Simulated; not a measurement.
**YSe: substituted relatives**

Computed with an electronic-structure code (DFT PBE, scalar-relativistic, plane waves, PAW, unless a step's input says otherwise).

### Step 1. The starting structure

The structure is cubic, space group Fm-3m (No. 225). The conventional cell has a = 5.770 Å, b = 5.770 Å, c = 5.770 Å, α = 90.00°, β = 90.00°, γ = 90.00°. Around Y (site symmetry m-3m) lie 6 Se at 2.88 Å. Se (site symmetry m-3m) is surrounded by 6 Y at 2.88 Å.

Structure file:

```cif
data_structure
_symmetry_space_group_name_H-M 'Fm-3m'
_symmetry_Int_Tables_number 225
_cell_length_a 5.7696
_cell_length_b 5.7696
_cell_length_c 5.7696
_cell_angle_alpha 90.000
_cell_angle_beta 90.000
_cell_angle_gamma 90.000
_cell_volume 192.06
loop_
_atom_site_label
_atom_site_type_symbol
_atom_site_symmetry_multiplicity
_atom_site_Wyckoff_symbol
_atom_site_fract_x
_atom_site_fract_y
_atom_site_fract_z
_atom_site_occupancy
Y1 Y 4 a 0.00000 0.00000 0.00000 1
Se1 Se 4 b 0.50000 0.00000 0.00000 1
```

It is the result of an earlier relaxation at this level (volume 24.01 Å³/atom; gap on the mesh: none (metal)).

### Step 2. Swap Se → S

YS starts from the relaxed positions of YSe, with all lengths scaled by 0.967 from the atoms' radii.

### Step 3. A first look on a coarse mesh (YS)

input.yaml reads:

```yaml
crystal:
  lattice:
    - [0.0, 2.7882341489, 2.7882341489]
    - [2.7882341489, 0.0, 2.7882341489]
    - [2.7882341489, 2.7882341489, 0.0]
  atoms:
    - { symbol: "Y", position: [0.0, 0.0, 0.0] }
    - { symbol: S, position: [0.5, 0.5, 0.5] }
basis:
  ecutwfc: 420
kpoints:
  mp_grid: { grid: [6, 6, 6] }
hamiltonian:
  xc: pbe
scf:
  occupations: { method: gaussian, width: 0.1 }
output:
  forces: true
  stress: true
  eigenvalues: true
```

**Question.** How long does this run take on 1 thread of an x86-64 CPU, shared host, and how much memory does it need?

About 1.3 s, with a peak of 0.4 GiB.
